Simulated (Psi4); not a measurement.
# CH6AlNO (SMILES [CH3][Al]([NH2])[OH]) at revPBE/6-31G(d) (spherical functions)

Aim: the energy change on altering one bond length of CH6AlNO at revPBE/6-31G* (spherical functions), from 2 runs. 

The calculation is run with Psi4 1.11.

14 further runs of the same task are left out: 13 that didn't finish, 1 set aside as unsound or not needed.

## Step 1: Starting point

The species is CH6AlNO (10 atoms), meant as a singlet with charge 0. As SMILES, `[CH3][Al]([NH2])[OH]`. The shape is that of a PBE0-D4/def2-TZVP optimisation. This is one conformer, not always the lowest.

Bond lengths: C1–Al2 1.941 Å, Al2–N3 1.771 Å, Al2–O4 1.701 Å, C1–H5 1.094 Å, C1–H6 1.094 Å, C1–H7 1.093 Å, N3–H8 1.007 Å, N3–H9 1.006 Å, O4–H10 0.955 Å. Some angles: C1–Al2–N3 121.8°, C1–Al2–O4 118.1°, N3–Al2–O4 120.1°, Al2–C1–H5 111.0°, Al2–C1–H6 110.9°, Al2–C1–H7 112.4°, Al2–N3–H8 123.8°, Al2–N3–H9 126.3°, Al2–O4–H10 124.7°, H5–C1–H6 106.7°.

## Step 2: The energy at revPBE/6-31G(d) (spherical functions)

File input.json:

```json
{
 "schema_name": "qcschema_input",
 "schema_version": 1,
 "molecule": {
  "schema_name": "qcschema_molecule",
  "schema_version": 2,
  "symbols": ["C", "Al", "N", "O", "H", "H", "H", "H", "H", "H"],
  "geometry": [-2.37406293, 2.00197586, -0.15098912, 0.68049038, -0.02229877, -0.29082885, 0.94013875, -2.93550056, 1.33565842, 3.14790578, 1.07997848, -2.03032175, -3.07609619, 2.41299129, -2.05091976, -2.0119914, 3.82404979, 0.75570148, -3.88905636, 1.0688291, 0.89705299, -0.45315632, -3.68647772, 2.39201533, 2.45910061, -4.0799187, 1.35965795, 4.73357497, 0.2394283, -2.21116854],
  "molecular_charge": 0,
  "molecular_multiplicity": 1,
  "fix_symmetry": "c1"
 },
 "driver": "energy",
 "model": {
  "method": "revpbe",
  "basis": "6-31G*"
 },
 "keywords": {
  "reference": "rks",
  "puream": true,
  "e_convergence": 1e-09,
  "d_convergence": 1e-08,
  "scf_type": "pk",
  "dft_radial_points": 99,
  "dft_spherical_points": 590,
  "scf_properties": ["LOWDIN_CHARGES", "MULLIKEN_CHARGES", "WIBERG_LOWDIN_INDICES"]
 }
}
```

On the command line:

```bash
psi4 --qcschema input.json -n 1 --memory 2200MB
```

stdout, cut to the lines that bear on the results:

```text
[...]
  Running in c1 symmetry.
[...]
  Nuclear repulsion =  157.806078960589048
[...]
  Multiplicity = 1
[...]
  Nalpha       = 20
  Nbeta        = 20
[...]
    Number of basis functions: 72
[...]
   @RKS iter   1:  -413.26314963863001    3.04520e-03   1.86737e-02 ADIIS/DIIS
[...]
   @RKS iter  12:  -414.07158344748171   -2.33058e-12   3.99083e-09 DIIS
[...]
    Orbital Energies [Eh]
    ---------------------
    Doubly Occupied:
       1A    -55.359826     2A    -18.741979     3A    -13.966533
       4A     -9.862343     5A     -3.902105     6A     -2.503764
       7A     -2.498379     8A     -2.496128     9A     -0.865940
      10A     -0.738994    11A     -0.599559    12A     -0.428761
      13A     -0.417561    14A     -0.357396    15A     -0.335161
      16A     -0.332734    17A     -0.256806    18A     -0.246803
      19A     -0.246478    20A     -0.197484
[...]
  @RKS Final Energy:  -414.07158344748171
   => Energetics <=
    Nuclear Repulsion Energy =            157.8060789605890477
    One-Electron Energy =                -885.0092329231999884
    Two-Electron Energy =                 354.9797970906363958
    DFT Exchange-Correlation Energy =     -41.8482265755071836
    Empirical Dispersion Energy =           0.0000000000000000
    VV10 Nonlocal Energy =                  0.0000000000000000
    Total Energy =                       -414.0715834474817143
[...]
 Multipole Moments:
 ------------------------------------------------------------------------------------
     Multipole            Electronic (a.u.)      Nuclear  (a.u.)        Total (a.u.)
 ------------------------------------------------------------------------------------
 L = 1.  Multiply by 2.5417464519 to convert [e a0] to [Debye]
 Dipole X            :          3.3133486           -3.1322418            0.1811068
 Dipole Y            :         -0.6184252           -0.0705135           -0.6889387
 Dipole Z            :         -1.1026321            1.4406581            0.3380260
 Magnitude           :                                                    0.7884781
[...]
  Mulliken Charges: (a.u.)
   Center  Symbol    Alpha    Beta     Spin     Total
       1     C     3.37691  3.37691  0.00000 -0.75382
       2    AL     6.11017  6.11017  0.00000  0.77967
       3     N     3.93971  3.93971  0.00000 -0.87942
       4     O     4.36614  4.36614  0.00000 -0.73229
       5     H     0.40826  0.40826  0.00000  0.18348
       6     H     0.40885  0.40885  0.00000  0.18230
       7     H     0.41330  0.41330  0.00000  0.17341
       8     H     0.33859  0.33859  0.00000  0.32282
       9     H     0.34028  0.34028  0.00000  0.31944
      10     H     0.29780  0.29780  0.00000  0.40441
[...]
```

The result, in JSON:

```text
{
 "driver": "energy",
 "model": {
  "method": "revpbe",
  "basis": "6-31G*"
 },
 "success": true,
 "return_result": -414.0715834474817,
 "properties": {
  "calcinfo_nbasis": 72,
  "calcinfo_nmo": 72,
  "calcinfo_nalpha": 20,
  "calcinfo_nbeta": 20,
  "calcinfo_natom": 10,
  "nuclear_repulsion_energy": 157.80607896058905,
  "return_energy": -414.0715834474817,
  "scf_one_electron_energy": -885.0092329232,
  "scf_two_electron_energy": 354.9797970906364,
  "scf_xc_energy": -41.848226575507184,
  "scf_dipole_moment": [0.18110681104791349, -0.6889386787302009, 0.33802603038006507],
  "scf_total_energy": -414.0715834474817,
  "scf_iterations": 12
 }
}
```

Wall time 21 s (1 thread of Intel Xeon Platinum 8259CL at 2.50GHz (Skylake/Cascade Lake), shared host); peak memory 1.2 GiB.

## Step 3: The distorted shape: energy and gradient at revPBE/6-31G(d) (spherical functions)

File ch6alno.dat:

```
memory 2.2 GB

molecule mol {
  0 1
  C     -1.81245711     1.67317674     1.36889682
  Al     1.24209619    -0.35109789     1.22905708
  N      1.50174456    -3.26429968     2.85554436
  O      3.70951160     0.75117936    -0.51043581
  H     -3.07609619     2.41299129    -2.05091976
  H     -1.45038559     3.49525067     2.27558741
  H     -3.32745055     0.74002998     2.41693893
  H      0.10844949    -4.01527684     3.91190126
  H      3.02070642    -4.40871782     2.87954388
  H      5.29518079    -0.08937082    -0.69128260
  units bohr
  symmetry c1
  no_reorient
  no_com
}

set {
  basis                6-31G*
  puream               true
  e_convergence        1e-09
  d_convergence        1e-08
  scf_type             pk
  dft_radial_points    99
  dft_spherical_points 590
}

e, wfn = gradient('revpbe', return_wfn=True)
oeprop(wfn, 'QUADRUPOLE', 'LOWDIN_CHARGES', 'MAYER_INDICES', title='REVPBE')
```

On the command line:

```bash
psi4 -n 1 ch6alno.dat ch6alno.out
```

ch6alno.out, cut to the lines that bear on the results:

```text
[...]
  Running in c1 symmetry.
[...]
  Nuclear repulsion =  155.451656596889308
[...]
  Multiplicity = 1
[...]
  Nalpha       = 20
  Nbeta        = 20
[...]
    Number of basis functions: 72
[...]
   @RKS iter   1:  -412.97500626002818    1.03774e-01   1.94115e-02 ADIIS/DIIS
[...]
   @RKS iter  14:  -413.95511868875491   -1.08002e-12   1.09823e-09 DIIS
[...]
    Orbital Energies [Eh]
    ---------------------
    Doubly Occupied:
       1A    -55.368508     2A    -18.744006     3A    -13.973456
       4A     -9.918738     5A     -3.910367     6A     -2.511941
       7A     -2.506603     8A     -2.504567     9A     -0.867945
      10A     -0.745459    11A     -0.588180    12A     -0.431065
      13A     -0.423813    14A     -0.363696    15A     -0.347607
      16A     -0.274515    17A     -0.258715    18A     -0.250600
      19A     -0.234979    20A     -0.203268
[...]
  @RKS Final Energy:  -413.95511868875491
   => Energetics <=
    Nuclear Repulsion Energy =            155.4516565968893076
    One-Electron Energy =                -880.0306824979747944
    Two-Electron Energy =                 352.3097241951811043
    DFT Exchange-Correlation Energy =     -41.6858169828505183
    Empirical Dispersion Energy =           0.0000000000000000
    VV10 Nonlocal Energy =                  0.0000000000000000
    Total Energy =                       -413.9551186887549079
[...]
  -Total Gradient:
     Atom            X                  Y                   Z
    ------   -----------------  -----------------  -----------------
       1        0.011153496595    -0.006262610741     0.039483868973
       2        0.006674468072    -0.001498529228     0.009112021049
       3        0.002221656932     0.001696006512    -0.001957626682
       4       -0.000154357248    -0.015642359801     0.008515795690
       5       -0.022423251781     0.013331288357    -0.063809837527
       6        0.004893184941    -0.011675599833     0.008008404868
       7        0.013157938971     0.000368142609     0.006642859154
       8        0.008308119496     0.005121366607    -0.006442765404
       9       -0.009517209638     0.006512286504    -0.000493273343
      10       -0.014306877118     0.008050276901     0.000952813836
[...]
```

Wall time 29 s (1 thread of Intel Xeon Platinum 8259CL at 2.50GHz (Skylake/Cascade Lake), shared host); peak memory 1.2 GiB.

## Step 4: Results

At revPBE/6-31G* (spherical functions):

| quantity | value |
| --- | --- |
| first shape: total energy | -414.07158 Eh |
| first shape: dipole moment | 2.00 D |
| first shape: HOMO energy | -5.37 eV |
| first shape: LUMO energy | -0.13 eV |
| first shape: HOMO–LUMO gap | 5.24 eV |
| distorted shape: total energy | -413.95512 Eh |
| distorted shape: dipole moment | 2.81 D |
| distorted shape: HOMO energy | -5.53 eV |
| distorted shape: LUMO energy | -2.39 eV |
| distorted shape: HOMO–LUMO gap | 3.14 eV |
| distorted shape: largest force on an atom | 3.545 eV/Å |
| energy change with the C1–H5 bond stretched from 1.094 to 1.969 Å | 3.169 eV |

In words: With the C1–H5 bond stretched from 1.094 to 1.969 Å the energy rises by 3.17 eV (73 kcal/mol). The first shape isn't relaxed at this level, so the change isn't measured from a minimum. Mulliken charges (first shape) run from -0.88 on N3 to +0.78 on Al2.
